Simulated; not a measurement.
# TbBr3: a trial structure relaxed, part 2 of 2

The task: take a trial cell of TbBr3 to zero force and stress.

DFT PBE, scalar-relativistic, plane waves, PAW; 4f electrons in the core of a trivalent norm-conserving potential.

### Step 4. Relaxation on the finer mesh

The end of the coarse run is made exact in the group found at a tolerance of 0.06 Å and reduced to its primitive cell.

File input.yaml:

```yaml
crystal:
  lattice:
    - [0.0, 3.6912726296, 3.6912726296]
    - [3.6912726296, 0.0, 3.6912726296]
    - [3.6912726296, 3.6912726296, 0.0]
  atoms:
    - { symbol: Tb, position: [0.0, 0.0, 0.0] }
    - { symbol: Br, position: [0.5, 0.5, 0.5] }
    - { symbol: Br, position: [0.25, 0.25, 0.25] }
    - { symbol: Br, position: [0.75, 0.75, 0.75] }
basis:
  ecutwfc: 690
kpoints:
  mp_grid: { grid: [6, 6, 6] }
hamiltonian:
  xc: pbe
  pseudopotentials:
    kind: paw
    paw: { Tb: "pseudopotentials/pbe/nc/lanthanide_3plus/Tb.nc.paw" }
scf:
  occupations: { method: gaussian, width: 0.02 }
output:
  forces: true
  stress: true
  eigenvalues: true
relax:
  adjacent_minimum: "off"
  f_tol: 0.01
  max_steps: 80
  cell: { stress_tol: 0.05 }
```

Run with:

```bash
$ dft run input.yaml --threads 1 --pin off --max-ram 2560MiB --backend cpu --events-out ev --progress --plain --runs-dir out
```

Log:

```text
Warning: RAYON_NUM_THREADS=1 ignored (pool sized by the plan → 1); use --threads N
Tb: read from a norm-conserving record beside PAW files; such a site has no one-centre terms, and under a hybrid no exact exchange with its core (scaled_semilocal), whatever hamiltonian.pseudopotentials.frozen_core_exchange says
Engine: dft, aarch64-unknown-linux-gnu
Pseudopotentials: kind: paw
Pseudopotential: Tb, nc, valence charge 11, recommended cutoff 680.284656 eV (normal), <dir>
Pseudopotential: Br, paw, valence charge 7, recommended cutoff 420 eV (normal), Br.paw
Functional definition: PBE
  parameter kappa = 0.804
  parameter beta = 0.06672455060314922
  exchange = pbe_x(kappa = kappa, mu = beta*pi^2/3)
  correlation = pbe_c(beta = beta)
Crystal: 4 atoms, lattice volume = 100.591 Å³
Basis set: ecut = 690 eV, 4111 PW (Γ), exchange–correlation on 90×90×90 points (8 copies of the dense FFT grid, shifted against one another)
Bands: 20, of which v1, the nominal top of the filled ones, is band 16 counted from 1 (15 counted from 0)
Symmetry: 48 space group operations
Space group: Fm-3m (ITA 225), of the structure as read, at distance tolerance 4.7e-5 Å
k-points: 16 of 216
Non-local potential: Tb, projectors of the file, l = 0: 2, l = 1: 2, l = 2: 2, l = 3: 1
Non-local potential: Br, projectors of the file, l = 0: 2, l = 1: 2, l = 2: 2
PAW form: soft (Blöchl's): semilocal exchange-correlation on the pseudo side does not see the compensation charge
PAW one-centre angular grid: Br, 110 points (default); XC on 64 Gauss nodes
Initial density: superposition of atomic densities (chi_scale 0.1, normalization cell)
Initial wavefunctions: pseudopotential atomic-orbital guess
Functional: x = pbe(κ = 0.804, μ = 0.2195149727645171), c = pbe(β = 0.06672455060314922)
SCF iter   1: F=—  HF=-9515.805645 eV  |F-HF|=—  |Δ(HF+E_count)|=         —  Δρ=3.06e-2  dr2=2.61e0  ethr=3.10e-3  ⟨swp⟩=7.9  Hψ=1685  notcnv=0
preconditioner: auto → none  [insulator: Δε(μ)=2.967 eV  Ē_g=9.670 eV  σ=0.020 eV  W_gap=1.00  n_scr=14 (ndim 8)  ℏωp=18.1 eV  f_vac=0.000  D(μ)=0.00/eV (n_scr^D=0)  ε∞_Penn≈4.5]
SCF iter   2: F=—  HF=-9515.113826 eV  |F-HF|=—  |Δ(HF+E_count)|=   6.92e-1  Δρ=1.75e-2  dr2=4.80e-1  ethr=3.10e-3  ⟨swp⟩=3.4  Hψ=896  notcnv=0
SCF iter   3: F=—  HF=-9515.014021 eV  |F-HF|=—  |Δ(HF+E_count)|=   9.98e-2  Δρ=6.90e-3  dr2=4.81e-2  ethr=1.50e-3  ⟨swp⟩=3.1  Hψ=654  notcnv=0
SCF iter   4: F=—  HF=-9515.019602 eV  |F-HF|=—  |Δ(HF+E_count)|=   5.58e-3  Δρ=2.71e-3  dr2=1.74e-2  ethr=1.50e-4  ⟨swp⟩=3.1  Hψ=789  notcnv=0
SCF iter   5: F=—  HF=-9515.016078 eV  |F-HF|=—  |Δ(HF+E_count)|=   3.52e-3  Δρ=1.24e-3  dr2=4.55e-3  ethr=5.44e-5  ⟨swp⟩=2.0  Hψ=455  notcnv=0
SCF iter   6: F=—  HF=-9515.014838 eV  |F-HF|=—  |Δ(HF+E_count)|=   1.24e-3  Δρ=2.22e-4  dr2=1.60e-4  ethr=1.42e-5  ⟨swp⟩=3.1  Hψ=647  notcnv=0
SCF iter   7: F=—  HF=-9515.014790 eV  |F-HF|=—  |Δ(HF+E_count)|=   4.75e-5  Δρ=4.61e-5  dr2=4.85e-6  ethr=5.01e-7  ⟨swp⟩=2.8  Hψ=484  notcnv=0
SCF iter   8: F=—  HF=-9515.014730 eV  |F-HF|=—  |Δ(HF+E_count)|=   6.02e-5  Δρ=1.50e-5  dr2=5.45e-7  ethr=1.52e-8  ⟨swp⟩=3.1  Hψ=608  notcnv=0
SCF iter   9: F=-9515.014730 eV  HF=-9515.014730 eV  |F-HF|=2.05e-8  |Δ(HF+E_count)|=   2.00e-7  Δρ=5.03e-6  dr2=3.01e-8  ethr=3.13e-10  ⟨swp⟩=8.8  Hψ=1816  notcnv=0
SCF 1 converged in 9 iterations: F = -9515.014730 eV  dr2 = 3.01e-8
relax step   1: F+E_penalty+E_count = -9515.01472991 eV  Δ(F+E_penalty+E_count) = +0.000e0 eV  max|allowed force component| = 9.252e-18 eV/Å  Δτ_max = 0.0000 Å  P = +0.358 GPa  Ω = 100.591 Å³  (9 SCF iters, dr2 threshold 1.00e-7 eV, accepted)
Crystal: 4 atoms, lattice volume = 101.482 Å³
Basis set: ecut = 690 eV, 4279 PW (Γ), exchange–correlation on 90×90×90 points (8 copies of the dense FFT grid, shifted against one another)
Initial density: handed on by an earlier stage of this run
Initial wavefunctions: those handed on with the density
iter 1 solved again at ethr=1.38e-6 eV; its pass at ethr=3.10e-3 eV (dr2=4.41e-4 eV) is discarded
SCF iter   1: F=—  HF=-9515.015560 eV  |F-HF|=—  |Δ(HF+E_count)|=         —  Δρ=3.48e-4  dr2=3.60e-4  ethr=1.38e-6  ⟨swp⟩=3.6  Hψ=2235  notcnv=0
preconditioner: auto → none  [insulator: Δε(μ)=1.656 eV  Ē_g=8.386 eV  σ=0.020 eV  W_gap=1.00  n_scr=14 (ndim 8)  ℏωp=18.1 eV  f_vac=0.000  D(μ)=0.00/eV (n_scr^D=0)  ε∞_Penn≈5.6]
SCF iter   2: F=—  HF=-9515.015482 eV  |F-HF|=—  |Δ(HF+E_count)|=   7.77e-5  Δρ=2.29e-4  dr2=1.07e-4  ethr=1.13e-6  ⟨swp⟩=2.8  Hψ=518  notcnv=0
SCF iter   3: F=—  HF=-9515.015397 eV  |F-HF|=—  |Δ(HF+E_count)|=   8.57e-5  Δρ=7.29e-5  dr2=5.63e-6  ethr=3.33e-7  ⟨swp⟩=2.4  Hψ=500  notcnv=0
SCF iter   4: F=—  HF=-9515.015396 eV  |F-HF|=—  |Δ(HF+E_count)|=   2.76e-7  Δρ=1.80e-5  dr2=3.72e-7  ethr=1.76e-8  ⟨swp⟩=3.1  Hψ=542  notcnv=0
SCF iter   5: F=-9515.015396 eV  HF=-9515.015396 eV  |F-HF|=3.69e-9  |Δ(HF+E_count)|=   7.18e-8  Δρ=4.42e-6  dr2=1.89e-8  ethr=1.00e-9  ⟨swp⟩=6.5  Hψ=1615  notcnv=0
SCF 2 converged in 5 iterations: F = -9515.015396 eV  dr2 = 1.89e-8
relax step   2: F+E_penalty+E_count = -9515.01539641 eV  Δ(F+E_penalty+E_count) = -6.665e-4 eV  max|allowed force component| = 1.180e-16 eV/Å  Δτ_max = 0.0000 Å  P = -0.110 GPa  Ω = 101.482 Å³  energy of the carried Pulay correction = -1.507e-5 eV  (5 SCF iters, dr2 threshold 3.21e-7 eV, accepted)
Crystal: 4 atoms, lattice volume = 101.272 Å³
iter 1 solved again at ethr=7.67e-8 eV; its pass at ethr=3.10e-3 eV (dr2=2.45e-5 eV) is discarded
SCF iter   1: F=—  HF=-9515.015478 eV  |F-HF|=—  |Δ(HF+E_count)|=         —  Δρ=8.15e-5  dr2=1.99e-5  ethr=7.67e-8  ⟨swp⟩=3.6  Hψ=2220  notcnv=0
preconditioner: auto → none  [insulator: Δε(μ)=1.635 eV  Ē_g=8.381 eV  σ=0.020 eV  W_gap=1.00  n_scr=14 (ndim 8)  ℏωp=18.1 eV  f_vac=0.000  D(μ)=0.00/eV (n_scr^D=0)  ε∞_Penn≈5.7]
SCF iter   2: F=—  HF=-9515.015474 eV  |F-HF|=—  |Δ(HF+E_count)|=   4.24e-6  Δρ=5.35e-5  dr2=5.80e-6  ethr=6.23e-8  ⟨swp⟩=2.8  Hψ=515  notcnv=0
SCF iter   3: F=—  HF=-9515.015473 eV  |F-HF|=—  |Δ(HF+E_count)|=   1.41e-6  Δρ=1.64e-5  dr2=2.88e-7  ethr=1.81e-8  ⟨swp⟩=2.6  Hψ=509  notcnv=0
SCF iter   4: F=-9515.015473 eV  HF=-9515.015473 eV  |F-HF|=1.77e-9  |Δ(HF+E_count)|=   4.01e-8  Δρ=4.07e-6  dr2=1.92e-8  ethr=9.40e-11  ⟨swp⟩=5.7  Hψ=1799  notcnv=0
SCF 3 converged in 4 iterations: F = -9515.015473 eV  dr2 = 1.92e-8
relax step   3: F+E_penalty+E_count = -9515.01547274 eV  Δ(F+E_penalty+E_count) = -7.633e-5 eV  max|allowed force component| = 1.307e-16 eV/Å  Δτ_max = 0.0000 Å  P = -0.001 GPa  Ω = 101.272 Å³  energy of the carried Pulay correction = -1.152e-5 eV  (4 SCF iters, dr2 threshold 3.01e-8 eV, accepted)
Initial wavefunctions: pseudopotential atomic-orbital guess (no wavefunctions were taken with the density)
iter 1 solved again at ethr=4.62e-7 eV; its pass at ethr=3.10e-3 eV (dr2=1.48e-4 eV) is discarded
SCF iter   1: F=—  HF=-9515.015548 eV  |F-HF|=—  |Δ(HF+E_count)|=         —  Δρ=4.78e-6  dr2=1.96e-8  ethr=4.62e-7  ⟨swp⟩=5.3  Hψ=2852  notcnv=0
eigensolver tolerance schedule: the retry pair's looser diagonalisation over-reported the residual by 7535.62 of it (diagonalisation noise at an unbounded share of the residual, at the tolerance the schedule requests for it); recorded, not acted on — ethr = c·dr2/N_el stays at c = 1.0e-1
preconditioner: auto → none  [insulator: Δε(μ)=1.639 eV  Ē_g=8.384 eV  σ=0.020 eV  W_gap=1.00  n_scr=14 (ndim 8)  ℏωp=18.1 eV  f_vac=0.000  D(μ)=0.00/eV (n_scr^D=0)  ε∞_Penn≈5.6]
SCF iter   2: F=—  HF=-9515.015485 eV  |F-HF|=—  |Δ(HF+E_count)|=   6.35e-5  Δρ=2.35e-6  dr2=3.47e-9  ethr=6.12e-11  ⟨swp⟩=5.0  Hψ=1007  notcnv=0
SCF iter   3: F=—  HF=-9515.015485 eV  |F-HF|=—  |Δ(HF+E_count)|=   1.62e-9  Δρ=1.12e-6  dr2=1.13e-9  ethr=1.08e-11  ⟨swp⟩=2.1  Hψ=454  notcnv=0
SCF iter   4: F=—  HF=-9515.015485 eV  |F-HF|=—  |Δ(HF+E_count)|=  4.26e-10  Δρ=2.78e-7  dr2=1.35e-10  ethr=3.54e-12  ⟨swp⟩=2.5  Hψ=533  notcnv=0
SCF iter   5: F=-9515.015485 eV  HF=-9515.015485 eV  |F-HF|=5.46e-12  |Δ(HF+E_count)|=  2.36e-11  Δρ=8.85e-8  dr2=5.44e-12  ethr=1.00e-12  ⟨swp⟩=6.6  Hψ=1425  notcnv=0
SCF 4 converged in 5 iterations: F = -9515.015485 eV  dr2 = 5.44e-12
relax step   4: F+E_penalty+E_count = -9515.01548491 eV  Δ(F+E_penalty+E_count) = -1.216e-5 eV  max|allowed force component| = 1.573e-16 eV/Å  Δτ_max = 0.0000 Å  P = -0.001 GPa  Ω = 101.272 Å³  stress off target by 6.27e-4 GPa  SCF on the basis re-selected at this cell (its energy is not comparable with the rows above)  (5 SCF iters)
basis re-selected at this cell: Δ(F+E_penalty+E_count) = -1.216e-5 eV, ΔP = +0.000 GPa vs the last step (what re-selecting the basis moved, of the pressure what is left beyond the Pulay correction that the steps carried, after the strain that the cell walked since its last selection, with what the two solves' SCF thresholds leave and, on support functions, any second-order correction that the steps lacked; it is no measure of the basis error at this ecutwfc). This SCF's stress stands 6.27e-4 GPa from its target on what of the cell is left free (relax.cell.stress_tol is 5.00e-2 GPa) and its largest allowed force component is 1.57e-16 eV/Å (relax.f_tol is 1.00e-2 eV/Å): within both
SCF converged after 5 iterations
Free energy (F): -9515.015485 eV
Harris-Foulkes:  -9515.015485 eV  (|F-HF|=5.46e-12)
Internal energy: -9515.015485 eV  (E = F + TS)
E sigma→0 (E₀):  -9515.015485 eV
Fermi energy:    8.207221 eV
--- Per-component energies (eV) ---
  E_band       = -127.902734
  E_kinetic    = 676.264079
  E_local      = -998.878575  (includes V_loc(G=0)·N_el)
  E_nonlocal   = 243.246535
  E_hartree    = 247.066289
  E_xc         = -1086.093498
  E_vxc        = -507.340216  (∫ρ·V_xc dr)
  E_paw        = -6740.479460  (= ΣΔE_a)
  E_vpaw       = -35.327114  (= ΣTr[D̂ρ^β])
  E_aug_tail   = -0.000000  (compensation charges beyond the density's cutoff)
  E_ewald      = -1856.140855
  E_smearing   = -0.000000  (= −TS)
  E_closure    = 0.000000  (closes the sum)
  Σ components = -9515.015485   (vs F -9515.015485, Δ=0.00e0)
--- Forces (eV/Å), atoms counted from 1 ---
  atom   1  Tb     0.00000000    -0.00000000     0.00000000
  atom   2  Br    -0.00000000     0.00000000     0.00000000
  atom   3  Br     0.00000000    -0.00000000    -0.00000000
  atom   4  Br     0.00000000     0.00000000     0.00000000
  max |Σ_I F_I| component: 5.55e-17 eV/Å
--- Stress (GPa, compression-positive) ---
       -0.000627       0.000000       0.000000
        0.000000      -0.000627       0.000000
        0.000000       0.000000      -0.000627
  P = ⅓ Tr σ = -0.0006 GPa (-0.006 kbar)
--- Band table (eV; the first three rows and the last of 16) ---
  k-point 0: bands = ["-39.6831", "-16.2018", "-16.2018", "-16.2018", "-7.9934", "-6.7282", "-5.4478", "3.4377", "3.4377", "3.4377", "4.5175", "4.5175", "4.5175", "6.6441", "6.6441", "6.6441", "9.0266", "9.0266", "10.2172", "11.8109"]
  k-point 1: bands = ["-39.6831", "-16.2071", "-16.2023", "-16.2023", "-7.8789", "-6.7887", "-5.5416", "3.3397", "3.4154", "3.4154", "4.4880", "4.4880", "5.0070", "6.1582", "6.6344", "6.6344", "9.4198", "9.4198", "10.9141", "11.6659"]
  k-point 2: bands = ["-39.6830", "-16.2175", "-16.2034", "-16.2034", "-7.5851", "-6.9538", "-5.7458", "3.3343", "3.3343", "3.3757", "4.5103", "4.5103", "4.7800", "6.6154", "6.6154", "6.8530", "10.2215", "10.2215", "10.4847", "11.5132"]
  k-point 15: bands = ["-39.6829", "-16.2196", "-16.2112", "-16.2072", "-7.1594", "-7.0647", "-6.1414", "2.3485", "3.2201", "3.7816", "4.2850", "5.4154", "5.8838", "6.5106", "6.9482", "7.1041", "9.8159", "10.1707", "10.2650", "10.6747"]
--- Relaxed structure (3 steps of the walk, 3 accepted, 1 SCFs on fresh bases) ---
  F+E_penalty+E_count = -9515.01548491 eV   max|allowed force component| = 1.573e-16 eV/Å   (the final SCF, on the basis selected at the relaxed cell)
  cell:  # Å, volume = 101.2716 Å³
    - [1.5883230008791725e-34, 3.699581387459035, 3.699581387459035]
    - [3.699581387459035, -2.587493610454788e-35, 3.699581387459035]
    - [3.699581387459035, 3.699581387459035, 5.73229353700754e-35]
  atoms:
    - { symbol: Tb, position: [-3.2170004310391185e-35, 3.6038237657205333e-35, 6.939920410943788e-35] }
    - { symbol: Br, position: [0.5000000000000001, 0.5000000000000001, 0.5000000000000001] }
    - { symbol: Br, position: [0.25000000000000006, 0.25000000000000006, 0.25000000000000006] }
    - { symbol: Br, position: [0.75, 0.75, 0.75] }
```

Wall time 31 s (1 thread of Arm Neoverse N1, shared host); peak memory 0.38 GiB.

The steps of the relaxation:

```csv
step,E - E(step 1) (eV/cell),largest force component (eV/Å),pressure (GPa),volume (Å³)
1,0.0000,0.0000,0.36,100.59
2,-0.0007,0.0000,-0.11,101.48
3,-0.0007,0.0000,0.00,101.27
4,-0.0008,0.0000,0.00,101.27
```

Step 1 is the start. Step 4 repeats the geometry before it on a plane-wave basis chosen anew for that cell, so its energy need not be comparable with the rows above.

Lengths and angles in the start's conventional setting:

|  | before | after | change |
| --- | --- | --- | --- |
| a (Å) | 7.383 | 7.399 | +0.2 % |
| b (Å) | 7.383 | 7.399 | +0.2 % |
| c (Å) | 7.383 | 7.399 | +0.2 % |
| volume (Å³/atom) | 25.15 | 25.32 | +0.7 % |
| shortest distance (Å) | 3.197 | 3.204 | +0.2 % |
| space group (0.01 Å) | Fm-3m | Fm-3m | same |

Forces and stress were held to the start's 48 operations: a distortion of lower symmetry was not tested.

### Step 5. Changing settings: ecutwfc 500 eV, scf.algorithm direct_min, eigensolver.kind davidson

File input.yaml:

```yaml
crystal:
  lattice:
    - [0.0, 3.6995813875, 3.6995813875]
    - [3.6995813875, 0.0, 3.6995813875]
    - [3.6995813875, 3.6995813875, 0.0]
  atoms:
    - { symbol: Tb, position: [0.0, 0.0, 0.0] }
    - { symbol: Br, position: [0.5, 0.5, 0.5] }
    - { symbol: Br, position: [0.25, 0.25, 0.25] }
    - { symbol: Br, position: [0.75, 0.75, 0.75] }
basis:
  ecutwfc: "500 eV"
kpoints:
  mp_grid: { grid: [6, 6, 6] }
hamiltonian:
  xc: pbe
  pseudopotentials:
    kind: paw
    paw: { Tb: "pseudopotentials/pbe/nc/lanthanide_3plus/Tb.nc.paw" }
scf:
  occupations: { method: gaussian, width: 0.02 }
  algorithm: direct_min
  eigensolver: { kind: davidson }
output:
  forces: true
  eigenvalues: true
  stress: true
```

Run with:

```bash
$ dft run input.yaml --threads 1 --pin off --max-ram 2560MiB --backend cpu --events-out ev --progress --plain --runs-dir out
```

Log, shortened:

```text
Warning: basis.ecutwfc = 500 eV is below the records' recommended 680.284656 eV, and the density's cutoff is lower with it unless basis.ecutrho_ratio is high enough to keep the records' density cutoff: compare with a run at a higher cutoff
Warning: RAYON_NUM_THREADS=1 ignored (pool sized by the plan → 1); use --threads N
Tb: read from a norm-conserving record beside PAW files; such a site has no one-centre terms, and under a hybrid no exact exchange with its core (scaled_semilocal), whatever hamiltonian.pseudopotentials.frozen_core_exchange says
[...]
[... 1 set-up line as earlier in the session ...]
[...]
  atom   2  Br     0.00000000    -0.00000000    -0.00000000
  atom   3  Br     0.00000000     0.00000000    -0.00000000
  atom   4  Br    -0.00000000     0.00000000     0.00000000
[...]
--- Stress (GPa, compression-positive) ---
        0.007724      -0.000000      -0.000000
        0.000000       0.007724      -0.000000
       -0.000000      -0.000000       0.007724
  P = ⅓ Tr σ = 0.0077 GPa (0.077 kbar)
--- Band table (eV; the first three rows and the last of 16) ---
  k-point 0: bands = ["-39.7017", "-16.2067", "-16.2067", "-16.2067", "-7.9929", "-6.7278", "-5.4474", "3.4380", "3.4380", "3.4380", "4.5180", "4.5180", "4.5180", "6.6452", "6.6452", "6.6452", "9.0251", "9.0251", "10.2178", "11.8069"]
[...]
```

Wall time 15 s (1 thread of Arm Neoverse N1, shared host); peak memory 0.35 GiB.

| run | ending | energy change | pressure (GPa) | gap (eV) | force (eV/Å) | cycles | time |
| --- | --- | --- | --- | --- | --- | --- | --- |
| step 4 | converged | 0 | 0.0 | 1.64 | 0.00 | - | 31 s |
| variant | converged | +18.3 meV/atom | 0.0 | 1.64 | 0.00 | 7 | 15 s |

Changing the cutoff and solver moves the energy by +18.3 meV/atom. The lower cutoff gives the higher energy: the smaller basis describes the state less well. The log warns that the cutoff is under what these potentials recommend, so the shift is basis error. The variant is not converged in its settings.

### Step 6. Outcome

What follows sums up all 2 parts. Changes of volume or cell count from the first structure of part 1.

| quantity | value |
| --- | --- |
| symmetry at the end (tolerance 0.02 Å) | space group Fm-3m (No. 225) |
| conventional cell | a = 7.399 Å, b = 7.399 Å, c = 7.399 Å, α = 90.00°, β = 90.00°, γ = 90.00° |
| volume | 25.32 Å³/atom |
| energy over the elements | -1.26 eV/atom |
| gap on the mesh | 1.64 eV |

In words: The space group Fm-3m (No. 225) is kept, and the volume per atom shrinks by 38.8 % from the first guess. It lies below the elements, which doesn't yet make it stable: competing phases were not computed in this session. No finished test with a distortion of lower symmetry is shown, so the end may be a saddle point. These runs have no spin-orbit coupling; with Tb it would split and shift bands. The lanthanide's 4f electrons sit in the core of its potential, so it is trivalent by construction and shows no f bands or moments.
